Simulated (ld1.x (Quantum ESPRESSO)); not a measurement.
**A TM potential for Rh, from input to tests**

Task: generate the file, and judge it by its errors in other configurations, its logarithmic derivatives, its ghosts and its cutoff.

Method: ld1.x (Quantum ESPRESSO) 7.5, PBEsol, scalar-relativistic.

### Step 1. The atom and the settings

Typed settings, in words:

```
element                 : rhodium (Rh, Z = 45)
type                    : norm-conserving Troullier–Martins (Kleinman–Bylander form)
frozen core             : [Kr]
valence charge          : 9
reference configuration : 4d8 5s1 5p0
partial waves           : 5s (bound): rc 2.60 bohr; 5p (bound, empty): rc 3.75 bohr; 4d (bound): rc 1.95 bohr
local potential         : the d channel
core correction         : a·sin(br)/r model core, default radius (core density twice the valence density)
```

The outer shells as boxes (Hund's rule for the drawing; the calculation is spin-unpolarised):

```
[Kr] core
4d [↑↓][↑↓][↑↓][↑ ][↑ ]
5s [↑ ]
5p [  ][  ][  ]
```

The nodes and maxima of the atom's own shells, from an earlier all-electron run, set the scale for the radii.

All-electron outer shells of the reference configuration (PBEsol, scalar-relativistic, ld1.x):

| shell | level (eV) | outermost node (bohr) | outermost maximum (bohr) |
| --- | --- | --- | --- |
| 4s | -82.43 | 0.47 | 0.88 |
| 4p | -50.38 | 0.47 | 0.94 |
| 4d | -5.95 | 0.46 | 1.15 |
| 5s | -4.33 | 1.19 | 2.63 |
| 5p | -0.80 | 1.35 | 3.83 |

### Step 2. Generating the potential

Input file Rh.in:

```
 &input
   title='Rh', zed=45., rel=1, dft='PBESOL', iswitch=3,
   config='[Kr] 4d8 5s1 5p0',
   nld=3, rlderiv=4.05, eminld=-2.0, emaxld=5.0, deld=0.02
 /
 &inputp
   pseudotype=2, tm=.true., lloc=2,
   nlcc=.true.,
   file_pseudopw='Rh.UPF', file_wfcaegen='ae.wfc', file_wfcncgen='nc.wfc', file_beta='beta', file_chi='chi'
 /
3
5S  1  0   1.00   0.00  2.60  2.60  0.0
5P  2  1   0.00   0.00  3.75  3.75  0.0
4D  3  2   8.00   0.00  1.95  1.95  0.0
 &test
   configts(1)='4d8 5s1 5p0'
 /
```

Command:

```bash
ld1.x < Rh.in > Rh.out
```

What the program wrote to Rh.out (without the banner and most projector matrices):

```text
     Program LD1 v.7.5
     --------------------------- All-electron run ----------------------------

     Rh
     scalar relativistic calculation

     atomic number is 45.00
     dft =PBESOL   lsd =0 sic =0 latt =0  beta=0.20 tr2=1.0E-14
     Exchange-correlation= PBESOL
                           (   1   4  10   8   0   0   0)
     mesh =1233 r(mesh) =  98.82371 a.u. xmin = -7.00 dx = 0.01250
     1 Ry =  13.60569312 eV, c = 137.03599908

     n l     nl                  e(Ry)          e(Ha)          e(eV)
     1 0     1S 1( 2.00)     -1692.3408      -846.1704    -23025.4701
     2 0     2S 1( 2.00)      -245.3642      -122.6821     -3338.3503
     2 1     2P 1( 6.00)      -219.9373      -109.9687     -2992.3997
     3 0     3S 1( 2.00)       -43.8263       -21.9132      -596.2872
     3 1     3P 1( 6.00)       -35.4688       -17.7344      -482.5769
     4 0     4S 1( 2.00)        -6.0585        -3.0293       -82.4302
     4 1     4P 1( 6.00)        -3.7028        -1.8514       -50.3791
     3 2     3D 1(10.00)       -22.0950       -11.0475      -300.6180
     4 2     4D 1( 8.00)        -0.4375        -0.2188        -5.9529
     5 0     5S 1( 1.00)        -0.3179        -0.1589        -4.3251
     5 1     5P 1( 0.00)        -0.0585        -0.0292        -0.7959

     final scf error:  1.1E-15 reached in  31 iterations

     Etot =   -9563.456827 Ry,   -4781.728413 Ha, -130117.458778 eV

     Ekin =    9903.751052 Ry,    4951.875526 Ha,  134747.397586 eV
     Encl =  -23089.370755 Ry,  -11544.685378 Ha, -314146.892897 eV
     Eh   =    3894.323466 Ry,    1947.161733 Ha,   52984.969997 eV
     Exc  =    -272.160590 Ry,    -136.080295 Ha,   -3702.933464 eV

     normalization and overlap integrals

     s(1S/1S) =  1.000000  <r> =   0.0326  <r2> =    0.0014  r(max) =   0.0211
     s(2S/2S) =  1.000000  <r> =   0.1420  <r2> =    0.0238  r(max) =   0.1201
     s(2P/2P) =  1.000000  <r> =   0.1237  <r2> =    0.0187  r(max) =   0.0959
     s(3S/3S) =  1.000000  <r> =   0.3909  <r2> =    0.1749  r(max) =   0.3520
     s(3P/3P) =  1.000000  <r> =   0.3907  <r2> =    0.1774  r(max) =   0.3433
     s(4S/4S) =  1.000000  <r> =   0.9800  <r2> =    1.0893  r(max) =   0.8766
     s(4P/4P) =  1.000000  <r> =   1.0819  <r2> =    1.3439  r(max) =   0.9449
     s(3D/3D) =  1.000000  <r> =   0.3705  <r2> =    0.1641  r(max) =   0.2918
     s(4D/4D) =  1.000000  <r> =   1.5931  <r2> =    3.1778  r(max) =   1.1541
     s(5S/5S) =  1.000000  <r> =   3.2747  <r2> =   12.4536  r(max) =   2.6336
     s(5P/5P) =  1.000000  <r> =   5.2780  <r2> =   33.9225  r(max) =   3.8318

     ------------------------ End of All-electron run ------------------------

     --------------------- Generating NC pseudopotential ---------------------

      Generating local pot.: lloc=2, matching radius rcloc =   1.9500

      Computing core charge for nlcc:

       r > 0.98 : true rho core
       r < 0.98 : rho core = a sin(br)/r    a=  13.89  b=   2.33

      Integrated core pseudo-charge :  10.19

      Wfc   5S  rcut= 2.569  Using Troullier-Martins method

      Wfc   5P  rcut= 3.737  Using Troullier-Martins method

     ------------------- End of pseudopotential generation -------------------

     [... the all-electron block is printed once more ...]


     Computing logarithmic derivative in   4.05361
     Computing logarithmic derivative in   4.05361
     Computing the partial wave expansion
     R is outside the sphere for l=    0 j= 0.00
     R is outside the sphere for l=    1 j= 0.00
       no projector for channel:   2

     ---------------------- Testing the pseudopotential ----------------------

     Rh
     scalar relativistic calculation

     atomic number is 45.00   valence charge is  9.00
     dft =PBESOL   lsd =0 sic =0 latt =0  beta=0.20 tr2=1.0E-14
     mesh =1233 r(mesh) =  98.82371 xmin = -7.00 dx = 0.01250

     n l     nl             e AE (Ry)        e PS (Ry)    De AE-PS (Ry)
     3 2     4D   1( 8.00)       -0.43753       -0.43753        0.00000
     1 0     5S   1( 1.00)       -0.31789       -0.31789        0.00000
     2 1     5P   1( 0.00)       -0.05850       -0.05850        0.00000

     eps = 8.3E-16  iter = 12

     Etot =   -9563.456827 Ry,   -4781.728413 Ha, -130117.458778 eV
     Etotps =   -60.540673 Ry,     -30.270337 Ha,    -823.697819 eV

     Ekin =      42.265777 Ry,      21.132888 Ha,     575.055189 eV
     Encl =    -118.195922 Ry,     -59.097961 Ha,   -1608.137446 eV
     Ehrt =      42.297569 Ry,      21.148784 Ha,     575.487742 eV
     Ecxc =     -27.296857 Ry,     -13.648429 Ha,    -371.392663 eV
     (Ecc =     -15.666384 Ry,      -7.833192 Ha,    -213.152006 eV)
     Epseu=       0.388761 Ry,       0.194380 Ha,       5.289359 eV

     ---------------------- End of pseudopotential test ----------------------
```

Wall time 2.3 s (1 thread of Neoverse-V1, shared host). (Generation and the later configuration tests together.)

All-electron and pseudo partial waves u(r) = r·R(r), from the program's wave files:

| r (bohr) | 4d AE | 4d PS | 5s AE | 5s PS |
| --- | --- | --- | --- | --- |
| 0.188 | -0.3818 | 0.0197 | 0.0548 | 0.0169 |
| 0.375 | -0.2214 | 0.1358 | 0.1116 | 0.0358 |
| 0.562 | 0.2438 | 0.3614 | -0.1546 | 0.0591 |
| 0.750 | 0.6017 | 0.6157 | -0.2713 | 0.0896 |
| 0.938 | 0.7848 | 0.7943 | -0.2089 | 0.1301 |
| 1.125 | 0.8381 | 0.8565 | -0.0589 | 0.1828 |
| 1.312 | 0.8175 | 0.8311 | 0.1094 | 0.2486 |
| 1.500 | 0.7604 | 0.7652 | 0.2618 | 0.3253 |
| 1.688 | 0.6893 | 0.6898 | 0.3846 | 0.4060 |
| 1.875 | 0.6161 | 0.6161 | 0.4761 | 0.4804 |
| 2.062 | 0.5461 | 0.5461 | 0.5400 | 0.5401 |
| 2.250 | 0.4815 | 0.4815 | 0.5808 | 0.5807 |
| 2.438 | 0.4233 | 0.4233 | 0.6028 | 0.6028 |
| 2.625 | 0.3719 | 0.3719 | 0.6098 | 0.6098 |
| 2.812 | 0.3265 | 0.3265 | 0.6055 | 0.6055 |
| 3.000 | 0.2862 | 0.2862 | 0.5925 | 0.5925 |
| 3.188 | 0.2509 | 0.2509 | 0.5732 | 0.5732 |
| 3.375 | 0.2200 | 0.2200 | 0.5495 | 0.5495 |
| 3.562 | 0.1930 | 0.1930 | 0.5227 | 0.5227 |
| 3.750 | 0.1691 | 0.1691 | 0.4939 | 0.4939 |
| 3.938 | 0.1482 | 0.1482 | 0.4642 | 0.4642 |
| 4.125 | 0.1300 | 0.1300 | 0.4344 | 0.4344 |
| 4.312 | 0.1140 | 0.1140 | 0.4050 | 0.4050 |
| 4.500 | 0.0999 | 0.0999 | 0.3761 | 0.3761 |
| 4.688 | 0.0876 | 0.0876 | 0.3483 | 0.3483 |
| 4.875 | 0.0769 | 0.0769 | 0.3219 | 0.3219 |

### Step 3. Testing the new file in other configurations

Input file Rh.test.in:

```
 &input
   title='Rh', zed=45., rel=1, dft='PBESOL', iswitch=2,
   config='[Kr] 4d8 5s1 5p0'
 /
 &test
   file_pseudo='Rh.UPF', nconf=8,
   configts(1)='4d8 5s1 5p0',
   configts(2)='4d8 5s0 5p0',
   configts(3)='4d7 5s0 5p0',
   configts(4)='4d6 5s0 5p0',
   configts(5)='4d8.5 5s0.5 5p0',
   configts(6)='4d8 5s0 5p1',
   configts(7)='4d9 5s0 5p0',
   configts(8)='4d7 5s1 5p0'
 /
```

Command:

```bash
ld1.x < Rh.test.in > Rh.test.out
```

Rh.test.out, the pseudopotential blocks, each with the warnings that came before it:

```text
     ---------------------- Testing the pseudopotential ----------------------

     Rh
     scalar relativistic calculation

     atomic number is 45.00   valence charge is  9.00
     dft =PBESOL   lsd =0 sic =0 latt =0  beta=0.20 tr2=1.0E-14
     mesh =1233 r(mesh) =  98.82371 xmin = -7.00 dx = 0.01250

     n l     nl             e AE (Ry)        e PS (Ry)    De AE-PS (Ry)
     3 2     4D   1( 8.00)       -0.43753       -0.43753        0.00000
     1 0     5S   1( 1.00)       -0.31789       -0.31789        0.00000
     2 1     5P   1( 0.00)       -0.05850       -0.05850        0.00000

     eps = 6.8E-16  iter = 12

     Etot =   -9563.456827 Ry,   -4781.728413 Ha, -130117.458778 eV
     Etotps =   -60.540673 Ry,     -30.270337 Ha,    -823.697820 eV

     Ekin =      42.265777 Ry,      21.132888 Ha,     575.055188 eV
     Encl =    -118.195922 Ry,     -59.097961 Ha,   -1608.137445 eV
     Ehrt =      42.297569 Ry,      21.148784 Ha,     575.487742 eV
     Ecxc =     -27.296857 Ry,     -13.648429 Ha,    -371.392663 eV
     (Ecc =     -15.666384 Ry,      -7.833192 Ha,    -213.152006 eV)
     Epseu=       0.388761 Ry,       0.194380 Ha,       5.289359 eV

     ---------------------- End of pseudopotential test ----------------------

     ---------------------- Testing the pseudopotential ----------------------

     Rh
     [...]
     n l     nl             e AE (Ry)        e PS (Ry)    De AE-PS (Ry)
     3 2     4D   1( 8.00)       -0.99860       -0.99686       -0.00174
     1 0     5S   1( 0.00)       -0.78932       -0.79165        0.00234
     2 1     5P   1( 0.00)       -0.44685       -0.44883        0.00197

     eps = 6.5E-15  iter = 11

     Etot =   -9562.908409 Ry,   -4781.454204 Ha, -130109.997170 eV
     Etotps =   -59.991189 Ry,     -29.995595 Ha,    -816.221708 eV
     dEtot_ae =       0.548418 Ry
     dEtot_ps =       0.549484 Ry,   Delta E=      -0.001066 Ry

     [...]
     ---------------------- End of pseudopotential test ----------------------

     Warning: n=2, l=1 expected 0 nodes, found 1
     ---------------------- Testing the pseudopotential ----------------------

     Rh
     [...]
     n l     nl             e AE (Ry)        e PS (Ry)    De AE-PS (Ry)
     3 2     4D   1( 7.00)       -1.89154       -1.90023        0.00869  !
     1 0     5S   1( 0.00)       -1.44012       -1.44289        0.00277
     2 1     5P   1( 0.00)       -1.00206       -1.00206        0.00000

     eps = 5.2E-15  iter = 10

     Etot =   -9561.474493 Ry,   -4780.737246 Ha, -130090.487750 eV
     Etotps =   -58.554772 Ry,     -29.277386 Ha,    -796.678254 eV
     dEtot_ae =       1.982334 Ry
     dEtot_ps =       1.985901 Ry,   Delta E=      -0.003567 Ry

     [...]
     ---------------------- End of pseudopotential test ----------------------

     Warning: n=1, l=0 expected 0 nodes, found 1
     ---------------------- Testing the pseudopotential ----------------------

     Rh
     [...]
     n l     nl             e AE (Ry)        e PS (Ry)    De AE-PS (Ry)
     3 2     4D   1( 6.00)       -2.90273       -2.93502        0.03229  !
     1 0     5S   1( 0.00)       -2.17266       -2.17266        0.00000
     2 1     5P   1( 0.00)       -1.64950       -1.64950        0.00000

     eps = 2.3E-15  iter =  9

     Etot =   -9559.086323 Ry,   -4779.543161 Ha, -130057.995043 eV
     Etotps =   -56.147044 Ry,     -28.073522 Ha,    -763.919447 eV
     dEtot_ae =       4.370504 Ry
     dEtot_ps =       4.393629 Ry,   Delta E=      -0.023125 Ry

     [...]
     ---------------------- End of pseudopotential test ----------------------

     ---------------------- Testing the pseudopotential ----------------------

     Rh
     [...]
     n l     nl             e AE (Ry)        e PS (Ry)    De AE-PS (Ry)
     3 2     4D   1( 8.50)       -0.34691       -0.34501       -0.00189
     1 0     5S   1( 0.50)       -0.28097       -0.28273        0.00176
     2 1     5P   1( 0.00)       -0.04123       -0.04200        0.00076

     eps = 4.9E-15  iter = 10

     Etot =   -9563.503026 Ry,   -4781.751513 Ha, -130118.087349 eV
     Etotps =   -60.585833 Ry,     -30.292916 Ha,    -824.312251 eV
     dEtot_ae =      -0.046199 Ry
     dEtot_ps =      -0.045160 Ry,   Delta E=      -0.001039 Ry

     [...]
     ---------------------- End of pseudopotential test ----------------------

     ---------------------- Testing the pseudopotential ----------------------

     Rh
     [...]
     n l     nl             e AE (Ry)        e PS (Ry)    De AE-PS (Ry)
     3 2     4D   1( 8.00)       -0.56306       -0.56202       -0.00104
     1 0     5S   1( 0.00)       -0.40422       -0.40465        0.00044
     2 1     5P   1( 1.00)       -0.12524       -0.12542        0.00018

     eps = 4.9E-15  iter = 19

     Etot =   -9563.187491 Ry,   -4781.593746 Ha, -130113.794281 eV
     Etotps =   -60.271156 Ry,     -30.135578 Ha,    -820.030853 eV
     dEtot_ae =       0.269336 Ry
     dEtot_ps =       0.269517 Ry,   Delta E=      -0.000182 Ry

     [...]
     ---------------------- End of pseudopotential test ----------------------

     ---------------------- Testing the pseudopotential ----------------------

     Rh
     [...]
     n l     nl             e AE (Ry)        e PS (Ry)    De AE-PS (Ry)
     3 2     4D   1( 9.00)       -0.26428       -0.26240       -0.00188
     1 0     5S   1( 0.00)       -0.24575       -0.24968        0.00393
     2 1     5P   1( 0.00)       -0.02460       -0.02628        0.00169

     eps = 9.9E-15  iter = 16

     Etot =   -9563.523933 Ry,   -4781.761966 Ha, -130118.371803 eV
     Etotps =   -60.604262 Ry,     -30.302131 Ha,    -824.562988 eV
     dEtot_ae =      -0.067106 Ry
     dEtot_ps =      -0.063589 Ry,   Delta E=      -0.003517 Ry

     [...]
     ---------------------- End of pseudopotential test ----------------------

     ---------------------- Testing the pseudopotential ----------------------

     Rh
     [...]
     n l     nl             e AE (Ry)        e PS (Ry)    De AE-PS (Ry)
     3 2     4D   1( 7.00)       -1.22804       -1.23617        0.00813  !
     1 0     5S   1( 1.00)       -0.89345       -0.89166       -0.00179
     2 1     5P   1( 0.00)       -0.51974       -0.51974        0.00000

     eps = 3.1E-15  iter = 16

     Etot =   -9562.637881 Ry,   -4781.318940 Ha, -130106.316453 eV
     Etotps =   -59.718410 Ry,     -29.859205 Ha,    -812.510354 eV
     dEtot_ae =       0.818946 Ry
     dEtot_ps =       0.822264 Ry,   Delta E=      -0.003318 Ry

     [...]
     ---------------------- End of pseudopotential test ----------------------
```

Energies count from the reference configuration 4d8 5s1 5p0; the error is all-electron less pseudo. A star marks tests that logged a warning. The frozen-core shift comes from a second all-electron run, not shown, with the core orbitals held at their reference shape; it is that run's ΔE less the relaxed one.

| valence configuration | charge | ΔE all-electron (eV) | error AE − PS (meV) | frozen-core shift (meV) |
| --- | --- | --- | --- | --- |
| 4d8 5s0 5p0 | +1 | 7.462 | -15 | +4.0 |
| 4d7 5s0 5p0 * | +2 | 26.971 | -49 | +56 |
| 4d6 5s0 5p0 * | +3 | 59.464 | -315 | +363 |
| 4d8.5 5s0.5 5p0 | 0 | -0.629 | -14 | +8.5 |
| 4d8 5s0 5p1 | 0 | 3.665 | -2.5 | +1.3 |
| 4d9 5s0 5p0 | 0 | -0.913 | -48 | +27 |
| 4d7 5s1 5p0 | +1 | 11.142 | -45 | +40 |

### Step 4. Does it scatter like the atom?

Taken from the files of the generation run. The phase is arctan(r·u′/u) with u = r·R, unwrapped, with energies in Ry. A pole is an energy at which the radial function vanishes at the test radius. The pseudo phase is shifted by a multiple of π to meet the all-electron one at the reference energy. Levels narrower than the energy grid can be missing from the poles. The last column is the largest difference on the grid between −1 and +1 Ry.

| channel | radius (bohr) | reference (Ry) | poles AE | poles PS | window around the reference with phases within 0.05 rad (Ry) | largest difference near zero (rad) |
| --- | --- | --- | --- | --- | --- | --- |
| s | 4.05 | -0.32 | 0.04, 3.11 | 0.04, 2.73 | below 1.0 | 0.025 |
| p | 4.05 | -0.06 | 0.64, 3.87 | -1.63, 0.64, 3.58 | -1.6 to 1.7 | 0.002 |
| d | 4.05 | -0.44 | -0.41, 1.80 | -0.41, 1.82 | below 3.0 | 0.017 |

Phases (rad) along the scan:

| E (Ry) | s AE | s PS | d AE | d PS |
| --- | --- | --- | --- | --- |
| -2.00 | 1.377 | 1.377 | 1.400 | 1.400 |
| -1.52 | 1.337 | 1.337 | 1.376 | 1.376 |
| -1.04 | 1.249 | 1.249 | 1.335 | 1.335 |
| -0.56 | 0.753 | 0.752 | 1.166 | 1.166 |
| -0.08 | -1.483 | -1.484 | -1.896 | -1.895 |
| 0.40 | -1.721 | -1.724 | -2.305 | -2.301 |
| 0.88 | -1.945 | -1.970 | -4.112 | -4.101 |
| 1.36 | -3.127 | -3.468 | -4.586 | -4.582 |
| 1.84 | -4.396 | -4.471 | -4.720 | -4.717 |
| 2.32 | -4.596 | -4.639 | -4.816 | -4.809 |
| 2.80 | -4.677 | -4.723 | -4.962 | -4.944 |
| 3.28 | -4.730 | -4.803 | -5.748 | -5.545 |
| 3.76 | -4.779 | -4.987 | -7.505 | -7.446 |
| 4.24 | -4.841 | -7.205 | -7.722 | -7.706 |
| 4.72 | -4.969 | -7.724 | -7.798 | -7.789 |

### Step 5. Plane-wave convergence, by spherical Bessel functions

A separate test, outside the generator: the pseudo-atom's Hamiltonian at the reference potential is diagonalised in spherical Bessel functions j_l(qr) that vanish at 20 bohr, with q² up to the cutoff.

All-electron valence levels (Ry): 5s -0.3179, 5p -0.0585, 4d -0.4375. The lowest levels of each channel (Ry) by cutoff; the last column sums, over occupied levels, occupation times the distance from the level at 400 Ry. A positive value at high cutoff is not a bound level.

| cutoff (Ry) | s #1 | s #2 | p #1 | p #2 | d #1 | f #1 | Σ f·Δε (mRy) |
| --- | --- | --- | --- | --- | --- | --- | --- |
| 8 | -2.5763 | -0.3140 | -0.0584 | 0.0544 | 0.0528 | 0.1100 | 3926.2 |
| 15 | -5.4074 | -0.3170 | -0.4028 | -0.0584 | -0.0347 | 0.1100 | 3223.8 |
| 25 | -6.4816 | -0.3178 | -1.3562 | -0.0584 | -0.3041 | 0.1100 | 1067.7 |
| 40 | -6.6179 | -0.3179 | -1.6163 | -0.0584 | -0.4309 | 0.1100 | 52.9 |
| 50 | -6.6188 | -0.3179 | -1.6308 | -0.0584 | -0.4371 | 0.1100 | 3.0 |
| 55 | -6.6189 | -0.3179 | -1.6313 | -0.0584 | -0.4374 | 0.1100 | 1.0 |
| 60 | -6.6193 | -0.3179 | -1.6313 | -0.0584 | -0.4374 | 0.1100 | 0.8 |
| 80 | -6.6204 | -0.3179 | -1.6319 | -0.0584 | -0.4375 | 0.1100 | 0.4 |
| 400 | -6.6205 | -0.3179 | -1.6321 | -0.0584 | -0.4375 | 0.1100 | 0.0 |

The sum stays within 10 mRy from 50 Ry and within 1 mRy from 60 Ry. The sum leaves out empty levels, which can need more. Ghost test: ghost states, bound below the all-electron valence or empty levels of the same l: s at -90.1 eV, p at -22.2 eV.

### Step 6. What came out

| quantity | value |
| --- | --- |
| cutoffs for 10 and 1 mRy, occupied levels | 50 Ry and 60 Ry |
| bound ghosts | s at -90.08 eV, p at -22.21 eV |
| largest test error (AE − PS) | -315 meV, for 4d6 5s0 5p0 (one of 2 tests with a warning) |
| largest phase difference near zero energy, channels read | 0.025 rad |

A bound ghost (s, p) makes it unfit for use: electrons can fall into a state that the atom doesn't have. By total energies transferability is poor: the largest error is 315 meV on 59.5 eV, for 4d6 5s0 5p0. That test lies far up in energy; among those under 40 eV, nearer to bonding, the largest error is 49 meV. Freezing the core accounts for most of it. It counts as of middling hardness, with 50 Ry needed at the looser tolerance. The slowest occupied level is 4d: taken alone it needs 50 Ry to come within 1 mRy, against 15 Ry for 5s. Near zero energy the phases of the channels with partial waves agree within 0.025 rad. The pseudo curves have a pole with no partner nearby in the atom's: p at -1.63 Ry.
